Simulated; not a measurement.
# BaTl: from a guess to a relaxed structure, part 3 of 3

The task: take a trial cell of BaTl to zero force and stress.

DFT PBE, scalar-relativistic, plane waves, PAW. Earlier steps stand in the parts before.

**4. Relaxation on the finer mesh**

The end of the coarse run is made exact in the group found at a tolerance of 0.06 Å and reduced to its primitive cell.

input.yaml reads:

```yaml
crystal:
  lattice:
    - [0.0, 3.9215247805, 3.9215247805]
    - [3.9215247805, 0.0, 3.9215247805]
    - [3.9215247805, 3.9215247805, 0.0]
  atoms:
    - { symbol: Ba, position: [0.75, 0.75, 0.75] }
    - { symbol: Tl, position: [0.0, 0.0, 0.0] }
basis:
  ecutwfc: 420
kpoints:
  mp_grid: { grid: [12, 12, 12] }
hamiltonian:
  xc: pbe
scf:
  occupations: { method: gaussian, width: 0.1 }
output:
  forces: true
  stress: true
  eigenvalues: true
  write_density: true
  write_potential: true
  elf: true
  volumetric_format: npy
relax:
  adjacent_minimum: "off"
  f_tol: 0.01
  max_steps: 80
  cell: { stress_tol: 0.05 }
```

Run with:

```bash
> dft run input.yaml --threads 1 --pin off --max-ram 2048MiB --backend cpu --events-out ev --progress --plain --runs-dir out
```

The program printed:

```text
Warning: RAYON_NUM_THREADS=1 ignored (pool sized by the plan → 1); use --threads N
Engine: dft, aarch64-unknown-linux-gnu
Pseudopotentials: kind: paw
Pseudopotential: Ba, paw, valence charge 10, recommended cutoff 420 eV (normal), Ba.paw
Pseudopotential: Tl, paw, valence charge 13, recommended cutoff 420 eV (normal), Tl.paw
Functional definition: PBE
  parameter kappa = 0.804
  parameter beta = 0.06672455060314922
  exchange = pbe_x(kappa = kappa, mu = beta*pi^2/3)
  correlation = pbe_c(beta = beta)
Crystal: 2 atoms, lattice volume = 120.613 Å³
Basis set: ecut = 420 eV, 2397 PW (Γ), exchange–correlation on 80×80×80 points (8 copies of the dense FFT grid, shifted against one another)
Bands: 16, of which v1, the nominal top of the filled ones, is band 12 counted from 1 (11 counted from 0)
Symmetry: 24 space group operations
Space group: F-43m (ITA 216), of the structure as read, at distance tolerance 4.9e-5 Å
k-points: 72 of 1728 (time reversal used)
Non-local potential: Ba, projectors of the file, l = 0: 3, l = 1: 2, l = 2: 2, l = 3: 2
Non-local potential: Tl, projectors of the file, l = 0: 2, l = 1: 2, l = 2: 2, l = 3: 1
PAW form: soft (Blöchl's): semilocal exchange-correlation on the pseudo side does not see the compensation charge
PAW one-centre angular grid: Ba, 194 points (default); XC on 64 Gauss nodes
PAW one-centre angular grid: Tl, 590 points (default); XC on 64 Gauss nodes
Initial density: superposition of atomic densities (neutral atoms: chi_scale 0, normalization atom), corrected by the library's trained network
Initial wavefunctions: pseudopotential atomic-orbital guess
Functional: x = pbe(κ = 0.804, μ = 0.2195149727645171), c = pbe(β = 0.06672455060314922)
SCF iter   1: F=—  HF=-17393.148312 eV  |F-HF|=—  |Δ(HF+E_count)|=         —  Δρ=1.43e-3  dr2=6.42e-3  ethr=1.77e-3  ⟨swp⟩=8.9  Hψ=7725  notcnv=0
preconditioner: auto → Kerker (q_TF=auto, 2.070 Å⁻¹)  [metal: Δε(μ)=0.000 eV  Ē_g=12.035 eV  σ=0.100 eV  W_gap=0.00  n_scr=14 (ndim 8)  ℏωp=15.5 eV  f_vac=0.009  D(μ)=5.46/eV (n_scr^D=58)]
SCF iter   2: F=—  HF=-17393.148288 eV  |F-HF|=—  |Δ(HF+E_count)|=   2.34e-5  Δρ=1.05e-3  dr2=3.80e-3  ethr=2.79e-5  ⟨swp⟩=2.3  Hψ=2423  notcnv=0
SCF iter   3: F=—  HF=-17393.148107 eV  |F-HF|=—  |Δ(HF+E_count)|=   1.82e-4  Δρ=3.76e-4  dr2=3.51e-4  ethr=1.65e-5  ⟨swp⟩=3.0  Hψ=1805  notcnv=0  defer=1
SCF iter   4: F=—  HF=-17393.148136 eV  |F-HF|=—  |Δ(HF+E_count)|=   2.96e-5  Δρ=2.54e-4  dr2=1.17e-4  ethr=1.53e-6  ⟨swp⟩=2.0  Hψ=1327  notcnv=0  defer=1
SCF iter   5: F=—  HF=-17393.148155 eV  |F-HF|=—  |Δ(HF+E_count)|=   1.83e-5  Δρ=8.95e-5  dr2=2.24e-5  ethr=5.08e-7  ⟨swp⟩=2.6  Hψ=1558  notcnv=0  defer=1
SCF iter   6: F=—  HF=-17393.148156 eV  |F-HF|=—  |Δ(HF+E_count)|=   1.61e-6  Δρ=2.25e-5  dr2=1.30e-6  ethr=9.72e-8  ⟨swp⟩=3.0  Hψ=2010  notcnv=0  defer=1
SCF iter   7: F=-17393.148156 eV  HF=-17393.148156 eV  |F-HF|=5.96e-8  |Δ(HF+E_count)|=   1.20e-7  Δρ=7.01e-6  dr2=7.90e-8  ethr=4.35e-10  ⟨swp⟩=7.9  Hψ=9319  notcnv=0
SCF 1 converged in 7 iterations: F = -17393.148156 eV  dr2 = 7.90e-8
relax step   1: F+E_penalty+E_count = -17393.14815630 eV  Δ(F+E_penalty+E_count) = +0.000e0 eV  max|allowed force component| = 1.110e-16 eV/Å  Δτ_max = 0.0000 Å  P = +0.378 GPa  Ω = 120.613 Å³  (7 SCF iters, dr2 threshold 1.00e-7 eV, accepted)
Crystal: 2 atoms, lattice volume = 122.582 Å³
Basis set: ecut = 420 eV, 2421 PW (Γ), exchange–correlation on 80×80×80 points (8 copies of the dense FFT grid, shifted against one another)
Initial density: handed on by an earlier stage of this run
Initial wavefunctions: those handed on with the density
iter 1 solved again at ethr=2.06e-6 eV; its pass at ethr=3.10e-3 eV (dr2=4.73e-4 eV) is discarded
SCF iter   1: F=—  HF=-17393.151655 eV  |F-HF|=—  |Δ(HF+E_count)|=         —  Δρ=3.80e-4  dr2=4.79e-4  ethr=2.06e-6  ⟨swp⟩=1.4  Hψ=8107  notcnv=0
preconditioner: auto → Kerker (q_TF=auto, 2.064 Å⁻¹)  [metal: Δε(μ)=0.015 eV  Ē_g=12.095 eV  σ=0.100 eV  W_gap=0.08  n_scr=14 (ndim 8)  ℏωp=15.4 eV  f_vac=0.000  D(μ)=5.49/eV (n_scr^D=58)]
SCF iter   2: F=—  HF=-17393.151543 eV  |F-HF|=—  |Δ(HF+E_count)|=   1.12e-4  Δρ=2.22e-4  dr2=1.75e-4  ethr=2.06e-6  ⟨swp⟩=2.0  Hψ=1614  notcnv=0
SCF iter   3: F=—  HF=-17393.151486 eV  |F-HF|=—  |Δ(HF+E_count)|=   5.68e-5  Δρ=6.00e-5  dr2=1.45e-5  ethr=7.61e-7  ⟨swp⟩=2.5  Hψ=1616  notcnv=0
SCF iter   4: F=—  HF=-17393.151484 eV  |F-HF|=—  |Δ(HF+E_count)|=   2.03e-6  Δρ=2.10e-5  dr2=2.00e-6  ethr=6.31e-8  ⟨swp⟩=2.8  Hψ=1880  notcnv=0
SCF iter   5: F=-17393.151484 eV  HF=-17393.151484 eV  |F-HF|=1.74e-8  |Δ(HF+E_count)|=   3.98e-8  Δρ=6.17e-6  dr2=1.07e-7  ethr=8.70e-10  ⟨swp⟩=8.0  Hψ=9906  notcnv=0
SCF 2 converged in 5 iterations: F = -17393.151484 eV  dr2 = 1.07e-7
relax step   2: F+E_penalty+E_count = -17393.15148447 eV  Δ(F+E_penalty+E_count) = -3.328e-3 eV  max|allowed force component| = 1.018e-16 eV/Å  Δτ_max = 0.0000 Å  P = +0.187 GPa  Ω = 122.582 Å³  energy of the carried Pulay correction = -1.298e-4 eV  (5 SCF iters, dr2 threshold 2.00e-7 eV, accepted)
Crystal: 2 atoms, lattice volume = 124.585 Å³
iter 1 solved again at ethr=2.04e-6 eV; its pass at ethr=3.10e-3 eV (dr2=4.70e-4 eV) is discarded
SCF iter   1: F=—  HF=-17393.152745 eV  |F-HF|=—  |Δ(HF+E_count)|=         —  Δρ=3.75e-4  dr2=4.76e-4  ethr=2.04e-6  ⟨swp⟩=1.6  Hψ=8135  notcnv=0
preconditioner: auto → Kerker (q_TF=auto, 2.059 Å⁻¹)  [metal: Δε(μ)=0.013 eV  Ē_g=12.074 eV  σ=0.100 eV  W_gap=0.08  n_scr=14 (ndim 8)  ℏωp=15.2 eV  f_vac=0.000  D(μ)=5.50/eV (n_scr^D=58)]
SCF iter   2: F=—  HF=-17393.152635 eV  |F-HF|=—  |Δ(HF+E_count)|=   1.10e-4  Δρ=2.19e-4  dr2=1.74e-4  ethr=2.04e-6  ⟨swp⟩=2.0  Hψ=1615  notcnv=0
SCF iter   3: F=—  HF=-17393.152578 eV  |F-HF|=—  |Δ(HF+E_count)|=   5.66e-5  Δρ=5.96e-5  dr2=1.49e-5  ethr=7.57e-7  ⟨swp⟩=2.4  Hψ=1586  notcnv=0
SCF iter   4: F=—  HF=-17393.152575 eV  |F-HF|=—  |Δ(HF+E_count)|=   2.99e-6  Δρ=2.15e-5  dr2=2.18e-6  ethr=6.48e-8  ⟨swp⟩=2.9  Hψ=1929  notcnv=0
SCF iter   5: F=—  HF=-17393.152575 eV  |F-HF|=—  |Δ(HF+E_count)|=   3.87e-8  Δρ=6.31e-6  dr2=1.07e-7  ethr=9.48e-9  ⟨swp⟩=2.2  Hψ=1913  notcnv=0
SCF iter   6: F=-17393.152575 eV  HF=-17393.152575 eV  |F-HF|=1.60e-9  |Δ(HF+E_count)|=   2.42e-8  Δρ=2.19e-6  dr2=1.12e-8  ethr=3.82e-10  ⟨swp⟩=9.0  Hψ=8410  notcnv=0
SCF 3 converged in 6 iterations: F = -17393.152575 eV  dr2 = 1.12e-8
relax step   3: F+E_penalty+E_count = -17393.15257540 eV  Δ(F+E_penalty+E_count) = -1.091e-3 eV  max|allowed force component| = 6.823e-17 eV/Å  Δτ_max = 0.0000 Å  P = +0.010 GPa  Ω = 124.585 Å³  energy of the carried Pulay correction = -2.582e-4 eV  (6 SCF iters, dr2 threshold 8.79e-8 eV, accepted)
Initial wavefunctions: pseudopotential atomic-orbital guess (no wavefunctions were taken with the density)
iter 1 solved again at ethr=1.63e-7 eV; its pass at ethr=3.10e-3 eV (dr2=3.74e-5 eV) is discarded
SCF iter   1: F=—  HF=-17393.152826 eV  |F-HF|=—  |Δ(HF+E_count)|=         —  Δρ=3.05e-5  dr2=2.43e-7  ethr=1.63e-7  ⟨swp⟩=3.1  Hψ=11099  notcnv=0
preconditioner: auto → Kerker (q_TF=auto, 2.059 Å⁻¹)  [metal: Δε(μ)=0.014 eV  Ē_g=12.060 eV  σ=0.100 eV  W_gap=0.08  n_scr=14 (ndim 8)  ℏωp=15.2 eV  f_vac=0.000  D(μ)=5.50/eV (n_scr^D=58)]
SCF iter   2: F=—  HF=-17393.152828 eV  |F-HF|=—  |Δ(HF+E_count)|=   1.62e-6  Δρ=1.51e-5  dr2=4.55e-8  ethr=1.06e-9  ⟨swp⟩=2.0  Hψ=1712  notcnv=0
SCF iter   3: F=—  HF=-17393.152829 eV  |F-HF|=—  |Δ(HF+E_count)|=   9.38e-7  Δρ=3.06e-6  dr2=4.11e-9  ethr=1.98e-10  ⟨swp⟩=2.0  Hψ=1696  notcnv=0
SCF iter   4: F=—  HF=-17393.152829 eV  |F-HF|=—  |Δ(HF+E_count)|=   2.92e-8  Δρ=3.90e-7  dr2=6.73e-10  ethr=1.79e-11  ⟨swp⟩=2.1  Hψ=1401  notcnv=0
SCF iter   5: F=—  HF=-17393.152829 eV  |F-HF|=—  |Δ(HF+E_count)|=  3.38e-10  Δρ=1.55e-7  dr2=8.93e-11  ethr=2.93e-12  ⟨swp⟩=2.0  Hψ=1342  notcnv=0
SCF iter   6: F=-17393.152829 eV  HF=-17393.152829 eV  |F-HF|=1.09e-11  |Δ(HF+E_count)|=  2.18e-11  Δρ=5.32e-8  dr2=5.58e-12  ethr=1.00e-12  ⟨swp⟩=6.1  Hψ=5222  notcnv=0
SCF 4 converged in 6 iterations: F = -17393.152829 eV  dr2 = 5.58e-12
relax step   4: F+E_penalty+E_count = -17393.15282895 eV  Δ(F+E_penalty+E_count) = -2.535e-4 eV  max|allowed force component| = 7.401e-17 eV/Å  Δτ_max = 0.0000 Å  P = +0.009 GPa  Ω = 124.585 Å³  stress off target by 9.43e-3 GPa  SCF on the basis re-selected at this cell (its energy is not comparable with the rows above)  (6 SCF iters)
basis re-selected at this cell: Δ(F+E_penalty+E_count) = -2.535e-4 eV, ΔP = -0.001 GPa vs the last step (what re-selecting the basis moved, of the pressure what is left beyond the Pulay correction that the steps carried, after the strain that the cell walked since its last selection, with what the two solves' SCF thresholds leave and, on support functions, any second-order correction that the steps lacked; it is no measure of the basis error at this ecutwfc). This SCF's stress stands 9.43e-3 GPa from its target on what of the cell is left free (relax.cell.stress_tol is 5.00e-2 GPa) and its largest allowed force component is 7.40e-17 eV/Å (relax.f_tol is 1.00e-2 eV/Å): within both
SCF converged after 6 iterations
Free energy (F): -17393.152829 eV
Harris-Foulkes:  -17393.152829 eV  (|F-HF|=1.09e-11)
Internal energy: -17393.125311 eV  (E = F + TS)
E sigma→0 (E₀):  -17393.139070 eV
Entropy (-TS):   -0.027518 eV (-13.759 meV/atom)
Fermi energy:    4.360068 eV
--- Per-component energies (eV) ---
  E_band       = -174.895744
  E_kinetic    = 499.358214
  E_local      = -1876.176827  (includes V_loc(G=0)·N_el)
  E_nonlocal   = 373.710433
  E_hartree    = 705.537899
  E_xc         = -396.527427
  E_vxc        = -274.743093  (∫ρ·V_xc dr)
  E_paw        = -15389.662340  (= ΣΔE_a)
  E_vpaw       = -308.120275  (= ΣTr[D̂ρ^β])
  E_aug_tail   = 0.000032  (compensation charges beyond the density's cutoff)
  E_ewald      = -1309.365293
  E_smearing   = -0.027518  (= −TS)
  E_closure    = 0.000000  (closes the sum)
  Σ components = -17393.152829   (vs F -17393.152829, Δ=0.00e0)
--- Forces (eV/Å), atoms counted from 1 ---
  atom   1  Ba     0.00000000    -0.00000000    -0.00000000
  atom   2  Tl    -0.00000000     0.00000000     0.00000000
  max |Σ_I F_I| component: 8.33e-17 eV/Å
--- Stress (GPa, compression-positive) ---
        0.009434       0.000000      -0.000000
        0.000000       0.009434       0.000000
       -0.000000      -0.000000       0.009434
  P = ⅓ Tr σ = 0.0094 GPa (0.094 kbar)
--- Band table (eV; the first three rows and the last of 72) ---
  k-point 0: bands = ["-24.5280", "-9.7628", "-9.7628", "-9.7628", "-7.4793", "-7.4793", "-7.4252", "-7.4252", "-7.4252", "-2.3445", "4.2868", "4.2868", "4.2868", "5.7102", "6.8226", "6.8226"]
  k-point 1: bands = ["-24.5279", "-9.7647", "-9.7626", "-9.7626", "-7.4796", "-7.4796", "-7.4307", "-7.4262", "-7.4262", "-2.3177", "4.1259", "4.3090", "4.3090", "5.9699", "6.7810", "6.7810"]
  k-point 2: bands = ["-24.5275", "-9.7698", "-9.7619", "-9.7619", "-7.4801", "-7.4801", "-7.4456", "-7.4290", "-7.4290", "-2.2445", "3.8465", "4.3668", "4.3668", "6.5130", "6.7045", "6.7045"]
  k-point 71: bands = ["-24.5253", "-9.7838", "-9.7731", "-9.7563", "-7.5033", "-7.4921", "-7.4755", "-7.4726", "-7.4473", "-1.8090", "3.8294", "4.0002", "4.9888", "5.5648", "6.9481", "7.2160"]
--- Relaxed structure (3 steps of the walk, 3 accepted, 1 SCFs on fresh bases) ---
  F+E_penalty+E_count = -17393.15282895 eV   max|allowed force component| = 7.401e-17 eV/Å   (the final SCF, on the basis selected at the relaxed cell)
  cell:  # Å, volume = 124.5851 Å³
    - [1.2388123254977404e-33, 3.964107447360418, 3.964107447360418]
    - [3.964107447360418, 3.327914858984933e-33, 3.964107447360418]
    - [3.964107447360418, 3.964107447360418, 3.719621584013781e-33]
  atoms:
    - { symbol: Ba, position: [0.75, 0.75, 0.75] }
    - { symbol: Tl, position: [1.5981786111679347e-33, -6.937036481253904e-34, -1.892849187362791e-33] }
```

It took 63 s on 1 thread of Arm Neoverse V1, shared host; peak memory 0.44 GiB.

The steps of the relaxation:

| step | E - E(step 1) (eV/cell) | largest force component (eV/Å) | pressure (GPa) | volume (Å³) |
| --- | --- | --- | --- | --- |
| 1 | 0.0000 | 0.0000 | 0.38 | 120.61 |
| 2 | -0.0033 | 0.0000 | 0.19 | 122.58 |
| 3 | -0.0044 | 0.0000 | 0.01 | 124.59 |
| 4 | -0.0047 | 0.0000 | 0.01 | 124.59 |

Step 1 is the start. Step 4 repeats the geometry before it on a plane-wave basis chosen anew for that cell, so its energy need not be comparable with the rows above.

Lengths and angles in the start's conventional setting:

|  | before | after | change |
| --- | --- | --- | --- |
| a (Å) | 7.843 | 7.928 | +1.1 % |
| b (Å) | 7.843 | 7.928 | +1.1 % |
| c (Å) | 7.843 | 7.928 | +1.1 % |
| volume (Å³/atom) | 60.31 | 62.29 | +3.3 % |
| shortest distance (Å) | 3.396 | 3.433 | +1.1 % |
| space group (0.01 Å) | F-43m | F-43m | same |

Forces and stress were held to the start's 24 operations: a distortion of lower symmetry was not tested.

The maps below are laid out on this run's own conventional cell (a, b, c = 7.928, 7.928, 7.928 Å).

Density in a lattice plane of the grid's cell (edges 7.93 and 7.93 Å, at 0.000 of the third edge), which holds Tl.

Values in e/Å³, 12 rows by 12 columns:
```
2.54 0.93 0.14 0.04 0.02 0.01 0.01 0.01 0.02 0.04 0.14 0.93
0.21 0.14 0.06 0.03 0.02 0.02 0.02 0.02 0.02 0.03 0.06 0.14
0.04 0.04 0.03 0.03 0.03 0.04 0.04 0.04 0.03 0.03 0.03 0.04
0.02 0.02 0.02 0.03 0.06 0.14 0.21 0.14 0.06 0.03 0.02 0.02
0.01 0.01 0.02 0.04 0.14 0.93 2.54 0.93 0.14 0.04 0.02 0.01
0.01 0.01 0.02 0.04 0.21 2.54 9.10 2.54 0.21 0.04 0.02 0.01
0.01 0.01 0.02 0.04 0.14 0.93 2.54 0.93 0.14 0.04 0.02 0.01
0.02 0.02 0.02 0.03 0.06 0.14 0.21 0.14 0.06 0.03 0.02 0.02
0.04 0.04 0.03 0.03 0.03 0.04 0.04 0.04 0.03 0.03 0.03 0.04
0.21 0.14 0.06 0.03 0.02 0.02 0.02 0.02 0.02 0.03 0.06 0.14
2.54 0.93 0.14 0.04 0.02 0.01 0.01 0.01 0.02 0.04 0.14 0.93
9.10 2.54 0.21 0.04 0.02 0.01 0.01 0.01 0.02 0.04 0.21 2.54
```
Columns run along the first of these edges and rows up along the second, over one cell in 12 and 12 even steps from the bottom left corner. Atoms in the plane (fractional): Tl at (0.00, 0.00), Tl at (0.50, 0.50).

ELF in the same plane.

Values, 12 rows by 12 columns:
```
0.28 0.40 0.37 0.25 0.14 0.13 0.14 0.13 0.14 0.25 0.37 0.40
0.37 0.37 0.25 0.10 0.07 0.14 0.20 0.14 0.07 0.10 0.25 0.37
0.33 0.25 0.10 0.06 0.10 0.25 0.34 0.25 0.10 0.06 0.10 0.25
0.20 0.14 0.07 0.10 0.25 0.37 0.37 0.37 0.25 0.10 0.07 0.14
0.14 0.13 0.14 0.25 0.37 0.40 0.28 0.40 0.37 0.25 0.14 0.13
0.13 0.14 0.20 0.33 0.37 0.28 0.06 0.28 0.37 0.34 0.20 0.14
0.14 0.13 0.14 0.25 0.37 0.40 0.28 0.40 0.37 0.25 0.14 0.13
0.20 0.14 0.07 0.10 0.25 0.37 0.37 0.37 0.25 0.10 0.07 0.14
0.34 0.25 0.10 0.06 0.10 0.25 0.33 0.25 0.10 0.06 0.10 0.25
0.37 0.37 0.25 0.10 0.07 0.14 0.20 0.14 0.07 0.10 0.25 0.37
0.28 0.40 0.37 0.25 0.14 0.13 0.14 0.13 0.14 0.25 0.37 0.40
0.06 0.28 0.37 0.34 0.20 0.14 0.13 0.14 0.20 0.33 0.37 0.28
```
Columns run along the first of these edges and rows up along the second, over one cell in 12 and 12 even steps from the bottom left corner. Atoms in the plane (fractional): Tl at (0.00, 0.00), Tl at (0.50, 0.50).

Both are smooth fields of the valence electrons: close to the nuclei they are not physical.

**5. Changing settings: occupations.method cold, occupations.width 0.2**

Edit input.yaml of step 4 so:

```diff
@@ -15,11 +15,7 @@
 scf:
-  occupations: { method: gaussian, width: 0.1 }
+  occupations: { method: cold, width: 0.2 }
 output:
   forces: true
+  eigenvalues: true
   stress: true
-  eigenvalues: true
-  write_density: true
-  write_potential: true
-  elf: true
-  volumetric_format: npy
 relax:
```

Run with:

```bash
> dft run input.yaml --threads 1 --pin off --max-ram 2048MiB --backend cpu --events-out ev --progress --plain --runs-dir out
```

The program printed, shortened:

```text
Warning: RAYON_NUM_THREADS=1 ignored (pool sized by the plan → 1); use --threads N
[...]
[... 4 set-up lines as earlier in the session ...]
[...]
Crystal: 2 atoms, lattice volume = 120.613 Å³
[...]
  F+E_penalty+E_count = -17393.15396508 eV   max|allowed force component| = 5.435e-17 eV/Å   (the final SCF, on the basis selected at the relaxed cell)
  cell:  # Å, volume = 124.6215 Å³
    - [-3.897959605165126e-33, 3.9644925878003168, 3.9644925878003168]
    - [3.9644925878003168, 1.2228892878949417e-33, 3.9644925878003168]
    - [3.9644925878003168, 3.9644925878003168, -1.3502735887173314e-33]
  atoms:
    - { symbol: Ba, position: [0.75, 0.75, 0.75] }
    - { symbol: Tl, position: [1.1840858776284836e-33, -1.314027416436632e-33, -1.1415607185205019e-33] }
```

Run time: 58 s. Hardware: 1 thread of Arm Neoverse V1, shared host; peak memory 0.43 GiB.

| run | ending | energy change | pressure (GPa) | gap (eV) | force (eV/Å) | cycles | time |
| --- | --- | --- | --- | --- | --- | --- | --- |
| step 4 | converged | 0 | 0.0 | 0.00 | 0.00 | - | 63 s |
| variant | converged | -2.1 meV/atom (σ→0) | 0.0 | 0.00 | 0.00 | 24 | 58 s |

Changing the smearing moves the energy by -2.1 meV/atom (σ→0 values).

**6. Outcome**

The summary covers parts 1 to 3. Changes of volume or cell count from the first structure of part 1.

```
                              quantity                                                                      value
symmetry at the end (tolerance 0.05 Å)                                                space group F-43m (No. 216)
                     conventional cell  a = 7.928 Å, b = 7.928 Å, c = 7.928 Å, α = 90.00°, β = 90.00°, γ = 90.00°
                                volume                                                              62.29 Å³/atom
              energy over the elements                                                              +0.28 eV/atom
                       gap on the mesh                                                               none (metal)
```

The space group F-43m (No. 216) is kept, and the volume per atom grows by 74.6 % from the first guess. The formation energy is positive, so the separate elements lie lower. No finished test with a distortion of lower symmetry is shown, so the end may be a saddle point. Spin-orbit coupling is left out for Tl.
